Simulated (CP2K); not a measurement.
# PM6 run of GaH3Cl− (SMILES [H][Ga-]([H])([H])[Cl]), part 2 of 2

CP2K 2026.2. The steps go on from the part before.

### Step 3. The distorted shape at the same level

Input file gas.inp:

```
&GLOBAL
  PROJECT gas
  RUN_TYPE ENERGY_FORCE
  PRINT_LEVEL MEDIUM
&END GLOBAL
&FORCE_EVAL
  METHOD QUICKSTEP
  &DFT
    CHARGE -1
    &QS
      METHOD PM6
      EPS_DEFAULT 1.0E-10
      &SE
        &COULOMB
          CUTOFF [angstrom] 50
          RC_RANGE [angstrom] 0
        &END COULOMB
        &EXCHANGE
          CUTOFF [angstrom] 50
          RC_RANGE [angstrom] 0
        &END EXCHANGE
      &END SE
    &END QS
    &POISSON
      PERIODIC NONE
      POISSON_SOLVER ANALYTIC
    &END POISSON
    &SCF
      SCF_GUESS ATOMIC
      EPS_SCF 1.0E-07
      MAX_SCF 150
      ADDED_MOS 8
      &DIAGONALIZATION
        ALGORITHM STANDARD
      &END DIAGONALIZATION
      &MIXING
        METHOD DIRECT_P_MIXING
        ALPHA 0.4
      &END MIXING
    &END SCF
    &PRINT
      &MOMENTS
        PERIODIC F
        REFERENCE COM
        MAX_MOMENT 1
      &END MOMENTS
      &MO ON
        ENERGIES T
        OCCUPATION_NUMBERS T
        NDIGITS 6
        &EACH
          QS_SCF 0
        &END EACH
        ADD_LAST NUMERIC
      &END MO
      &HIRSHFELD OFF
      &END HIRSHFELD
    &END PRINT
  &END DFT
  &SUBSYS
    &CELL
      ABC 12.3 12.6 12.7
      PERIODIC NONE
    &END CELL
    &COORD
      Ga     0.021839    -0.055549    -0.142858
      Cl    -0.001157    -0.064764     2.018763
      H      1.470799    -0.021884    -0.609476
      H     -0.813727     1.361943    -0.626331
      H     -0.819733    -1.255620    -0.655303
    &END COORD
    &TOPOLOGY
      &CENTER_COORDINATES
      &END CENTER_COORDINATES
    &END TOPOLOGY
  &END SUBSYS
  &PRINT
    &FORCES ON
    &END FORCES
  &END PRINT
&END FORCE_EVAL
```

Command:

```sh
$ OMP_NUM_THREADS=1 cp2k.psmp -i gas.inp > gas.out 2>&1
```

Output:

```text
CP2K| version string:                                       CP2K version 2026.2
 CP2K| Input file name                                                   gas.inp

 GLOBAL| Basis set file name                                           BASIS_SET
 GLOBAL| Potential file name                                           POTENTIAL
 GLOBAL| Coordinate file name                                      __STD_INPUT__
 GLOBAL| Method name                                                        CP2K
 GLOBAL| Project name                                                        gas
 GLOBAL| Run type                                                   ENERGY_FORCE
 GLOBAL| FFT library                                                       FFTW3
 GLOBAL| Diagonalization library                                       ScaLAPACK
 GLOBAL| Global print level                                               MEDIUM
 GLOBAL| Total number of message passing processes                             1
 GLOBAL| Number of threads for this process                                    1
 GLOBAL| CPU model name                          Intel(R) Xeon(R) Platinum 8488C

 CELL| Volume [angstrom^3]:                                          1968.246000
 CELL| Vector a [angstrom]:      12.300     0.000     0.000   |a| =    12.300000
 CELL| Vector b [angstrom]:       0.000    12.600     0.000   |b| =    12.600000
 CELL| Vector c [angstrom]:       0.000     0.000    12.700   |c| =    12.700000
 CELL| Angle (b,c), alpha [degree]:                                    90.000000
 CELL| Angle (a,c), beta  [degree]:                                    90.000000
 CELL| Angle (a,b), gamma [degree]:                                    90.000000
 CELL| Numerically orthorhombic:                                             YES
 CELL| Periodicity                                                          NONE

 GENERATE|  Preliminary Number of Bonds generated:                             0
 GENERATE|  Achieved consistency in connectivity generation.

                                   2008 - 2015

 SEMIEMPIRICAL|                             Coulomb Integral cutoff/taper values
 SEMIEMPIRICAL| Cutoff [a.u.]                                             94.486
 SEMIEMPIRICAL| Taper  [a.u.]                                             94.486
 SEMIEMPIRICAL| Range  [a.u.]                                              0.000

 SEMIEMPIRICAL|                            Exchange Integral cutoff/taper values
 SEMIEMPIRICAL| Cutoff [a.u.]                                             94.486
 SEMIEMPIRICAL| Taper  [a.u.]                                             94.486
 SEMIEMPIRICAL| Range  [a.u.]                                              0.000

 ATOMIC KIND INFORMATION

  1. Atomic kind: Ga                                    Number of atoms:       1

     Orbital Basis Set                                            Gallium_STO-6G

       Number of orbital shell sets:                                           2
       Number of orbital shells:                                               2
       Number of primitive Cartesian functions:                               12
       Number of Cartesian basis functions:                                    4
       Number of spherical basis functions:                                    4
       Norm type:                                                              2

     AE Potential information for                                        Gallium
       Gaussian exponent of the core charge distribution:               1.259763
       Electronic configuration (s p d ...):                       2   1   0   0

  2. Atomic kind: Cl                                    Number of atoms:       1

     Orbital Basis Set                                           Chlorine_STO-6G

       Number of orbital shell sets:                                           3
       Number of orbital shells:                                               3
       Number of primitive Cartesian functions:                               18
       Number of Cartesian basis functions:                                   10
       Number of spherical basis functions:                                    9
       Norm type:                                                              2

     AE Potential information for                                       Chlorine
       Gaussian exponent of the core charge distribution:               2.040608
       Electronic configuration (s p d ...):                       2   5   0   0

  3. Atomic kind: H                                     Number of atoms:       3

     Orbital Basis Set                                           Hydrogen_STO-6G

       Number of orbital shell sets:                                           1
       Number of orbital shells:                                               1
       Number of primitive Cartesian functions:                                6
       Number of Cartesian basis functions:                                    1
       Number of spherical basis functions:                                    1
       Norm type:                                                              2

     AE Potential information for                                       Hydrogen
       Gaussian exponent of the core charge distribution:              12.500000
       Electronic configuration (s p d ...):                       1   0   0   0

 MOLECULE KIND INFORMATION

 All atoms are their own molecule, skipping detailed information

 TOTAL NUMBERS AND MAXIMUM NUMBERS

  Total number of            - Atomic kinds:                                   3
                             - Atoms:                                          5
                             - Shell sets:                                     8
                             - Shells:                                         8
                             - Primitive Cartesian functions:                 48
                             - Cartesian basis functions:                     17
                             - Spherical basis functions:                     16

  Maximum angular momentum of the orbital basis functions:                     2

 MODULE QUICKSTEP: ATOMIC COORDINATES IN ANGSTROM

   Atom Kind Element         X             Y             Z       Z(eff)     Mass
      1    1 Ga   31      5.846306      6.191289      5.525412   3.0000  69.7230
      2    2 Cl   17      5.823310      6.182074      7.687033   7.0000  35.4530
      3    3 H     1      7.295266      6.224954      5.058794   1.0000   1.0079
      4    3 H     1      5.010740      7.608782      5.041939   1.0000   1.0079
      5    3 H     1      5.004734      4.991219      5.012967   1.0000   1.0079

 SCF PARAMETERS         Density guess:                                    ATOMIC
                        --------------------------------------------------------
                        max_scf:                                             150
                        max_scf_history:                                       0
                        max_diis:                                              4
                        --------------------------------------------------------
                        eps_scf:                                        1.00E-07
                        eps_scf_history:                                0.00E+00
                        eps_diis:                                       1.00E-01
                        eps_eigval:                                     1.00E-05
                        --------------------------------------------------------
                        level_shift [a.u.]:                             0.000000
                        added MOs                                         8    0
                        --------------------------------------------------------
                        Mixing method:                           DIRECT_P_MIXING
                        --------------------------------------------------------
                        No outer SCF

 PW_GRID| Information for grid number                                          1
 PW_GRID| Cutoff [a.u.]                                                      1.0
 PW_GRID| spherical cutoff:                                                   NO
 PW_GRID|   Bounds   1             -6       5                Points:          12
 PW_GRID|   Bounds   2             -6       5                Points:          12
 PW_GRID|   Bounds   3             -6       5                Points:          12
 PW_GRID| Volume element (a.u.^3)   7.687         Volume (a.u.^3)     13282.3825
 PW_GRID| Grid span                                                    FULLSPACE

 POISSON| Solver                                                        ANALYTIC
 POISSON| Periodicity                                                       NONE

 Extrapolation method: initial_guess

 Number of electrons:                                                         14
 Number of occupied orbitals:                                                  7
 Number of molecular orbitals:                                                15

 Number of orbital functions:                                                 16
 Number of independent orbital functions:                                     16

 SCF WAVEFUNCTION OPTIMIZATION

  Step     Update method      Time    Convergence         Total energy    Change
  ------------------------------------------------------------------------------
     1 P_Mix/Diag. 0.40E+00    0.0     0.86595880        -9.9750247198 -9.98E+00
     2 P_Mix/Diag. 0.40E+00    0.0     0.50608042       -11.1136636683 -1.14E+00
     3 P_Mix/Diag. 0.40E+00    0.0     0.29577465       -11.8814832346 -7.68E-01
     4 P_Mix/Diag. 0.40E+00    0.0     0.17593075       -12.3748351086 -4.93E-01
     5 P_Mix/Diag. 0.40E+00    0.0     0.10646085       -12.6834086501 -3.09E-01
     6 P_Mix/Diag. 0.40E+00    0.0     0.06426474       -12.8734520258 -1.90E-01
     7 DIIS/Diag.  0.52E-02    0.0     0.09014436       -12.9894416052 -1.16E-01
     8 DIIS/Diag.  0.14E-02    0.0     0.01130803       -13.1674195182 -1.78E-01
     9 DIIS/Diag.  0.51E-02    0.0     0.01182976       -13.1673545899  6.49E-05
    10 DIIS/Diag.  0.21E-02    0.0     0.00524905       -13.1674057041 -5.11E-05
    11 DIIS/Diag.  0.29E-03    0.0     0.00118889       -13.1674275528 -2.18E-05
    12 DIIS/Diag.  0.33E-04    0.0     0.00012889       -13.1674281081 -5.55E-07
    13 DIIS/Diag.  0.16E-04    0.0     0.00005038       -13.1674281177 -9.66E-09
    14 DIIS/Diag.  0.26E-05    0.0     0.00001046       -13.1674281188 -1.14E-09
    15 DIIS/Diag.  0.17E-06    0.0     0.00000057       -13.1674281189 -2.94E-11
    16 DIIS/Diag.  0.73E-07    0.0     0.00000014       -13.1674281189 -3.84E-13
    17 DIIS/Diag.  0.56E-07    0.0     0.00000005       -13.1674281189 -2.49E-14

  *** SCF run converged in    17 steps ***

  Core-core repulsion energy [eV]:                            304.90497426858053
  Core Hamiltonian energy [eV]:                              -572.69573785422233
  Two-electron integral energy [eV]:                         -181.02635472149862
  Electronic energy [eV]:                                    -663.20891521497163

  Total energy [eV]:                                         -358.30394094639104

  Atomic reference energy [eV]:                               354.70807461507542
  Heat of formation [kcal/mol]:                               -82.92265410036499

 MO| EIGENVALUES AND OCCUPATION NUMBERS
 MO|
 MO|  Index      Eigenvalue [a.u.]        Eigenvalue [eV]             Occupation
 MO|      1              -0.750675             -20.426905               2.000000
 MO|      2              -0.478232             -13.013353               2.000000
 MO|      3              -0.265417              -7.222351               2.000000
 MO|      4              -0.262798              -7.151091               2.000000
 MO|      5              -0.246745              -6.714267               2.000000
 MO|      6              -0.180777              -4.919187               2.000000
 MO|      7              -0.171406              -4.664182               2.000000
 MO|      8               0.238805               6.498204               0.000000
 MO|      9               0.327838               8.920923               0.000000
 MO|     10               0.358924               9.766823               0.000000
 MO|     11               0.370279              10.075793               0.000000
 MO|     12               3.595383              97.835354               0.000000
 MO|     13               3.595386              97.835439               0.000000
 MO|     14               3.604519              98.083946               0.000000
 MO|     15               3.604638              98.087193               0.000000
 MO| Sum:                                                              14.000000
 MO| E(Fermi):           -0.171406 a.u.         -4.664182 eV
 MO| Band gap:            0.410210 a.u.         11.162386 eV

 POPULATION ANALYSIS

  # Atom   Element   Kind        Atomic population                    Net charge
       1      Ga        1                 4.071853                     -1.071853
       2      Cl        2                 7.337719                     -0.337719
       3      H         3                 0.847301                      0.152699
       4      H         3                 0.886928                      0.113072
       5      H         3                 0.856199                      0.143801
 # Total charge                          14.000000                     -1.000000

 SE_DIPOLE| Dipole type                                             non-periodic
 SE_DIPOLE| Moment [a.u.]           0.00577151       0.00500934       0.25551118
 SE_DIPOLE| Moment [Debye]          0.01466972       0.01273248       0.64944457
 SE_DIPOLE| Derivative [a.u.]       0.00000000       0.00000000       0.00000000

 ENERGY| Total FORCE_EVAL ( QS ) energy [hartree]            -13.167428118877606

 FORCES| Atomic forces [hartree/bohr]
 FORCES|   Atom     x               y               z               |f|
 FORCES|      1 -3.09446046E-02  3.37542931E-02 -6.89885846E-02   8.28030534E-02
 FORCES|      2 -5.21898771E-04 -1.61701889E-04  2.73949397E-02   2.74003877E-02
 FORCES|      3 -1.34312453E-02 -7.61887822E-04  8.08966170E-03   1.56978167E-02
 FORCES|      4  3.07778097E-02 -4.89773084E-02  2.12404450E-02   6.16214801E-02
 FORCES|      5  1.41199390E-02  1.61466051E-02  1.22635381E-02   2.47078914E-02
 FORCES| Sum     4.16333634E-17 -5.55111512E-17  5.55111512E-17
 FORCES| Total atomic force                                       8.88611995E-17

 MEMORY| Estimated peak process memory [MiB]                                 187

 -------------------------------------------------------------------------------
 ----                             MULTIGRID INFO                            ----
 -------------------------------------------------------------------------------
 total grid count     :          1332              cutoff [a.u.]            1.00

 -------------------------------------------------------------------------------
 -                                                                             -
 -                                T I M I N G                                  -
 -                                                                             -
 -------------------------------------------------------------------------------
 SUBROUTINE                       CALLS  ASD         SELF TIME        TOTAL TIME
                                MAXIMUM       AVERAGE  MAXIMUM  AVERAGE  MAXIMUM
 CP2K                                 1  1.0    0.006    0.006    0.059    0.059
 qs_forces                            1  2.0    0.000    0.000    0.045    0.045
 qs_energies                          1  3.0    0.000    0.000    0.043    0.043
 scf_env_do_scf                       1  4.0    0.000    0.000    0.041    0.041
 scf_env_do_scf_inner_loop           17  5.0    0.001    0.001    0.041    0.041
 qs_scf_new_mos                      17  6.0    0.000    0.000    0.030    0.030
 calculate_dm_sparse                 17  7.0    0.000    0.000    0.018    0.018
 cp_dbcsr_plus_fm_fm_t               17  8.0    0.000    0.000    0.018    0.018
 dbcsr_multiply_generic              17  9.0    0.001    0.001    0.013    0.013
 rebuild_ks_matrix                   18  6.8    0.000    0.000    0.008    0.008
 build_se_fock_matrix                18  7.8    0.000    0.000    0.008    0.008
 qs_ks_update_qs_env                 17  6.0    0.000    0.000    0.008    0.008
 make_m2s                            34 10.0    0.000    0.000    0.008    0.008
 build_fock_matrix_coulomb           18  8.8    0.001    0.001    0.006    0.006
 qs_init_subsys                       1  2.0    0.001    0.001    0.006    0.006
 -------------------------------------------------------------------------------

 -------------------------------------------------------------------------------
```

Run time: 1.1 s. Hardware: 1 thread of Intel Xeon Platinum 8488C (Sapphire Rapids), shared host; peak memory 0.18 GiB.

### Step 4. What came out

This closing draws on all 2 parts.

Level: PM6.

| quantity | value |
| --- | --- |
| first shape: total energy | -13.17062 Eh |
| first shape: HOMO energy | -4.69 eV |
| first shape: LUMO energy | 6.69 eV |
| first shape: HOMO–LUMO gap | 11.37 eV |
| first shape: heat of formation at this unrelaxed shape | -84.9 kcal/mol |
| first shape: largest force on an atom | 5.008 eV/Å |
| distorted shape: total energy | -13.16743 Eh |
| distorted shape: HOMO energy | -4.66 eV |
| distorted shape: LUMO energy | 6.50 eV |
| distorted shape: HOMO–LUMO gap | 11.16 eV |
| distorted shape: heat of formation at this unrelaxed shape | -82.9 kcal/mol |
| distorted shape: largest force on an atom | 4.258 eV/Å |
| energy change with the atoms displaced | 0.087 eV |

**Reading.** With the atoms displaced the energy rises by 0.09 eV (2.0 kcal/mol). The first shape isn't relaxed at this level, so the change isn't measured from a minimum. The largest force (first shape) is 5.01 eV/Å: the shape isn't a stationary point for this species at this level.
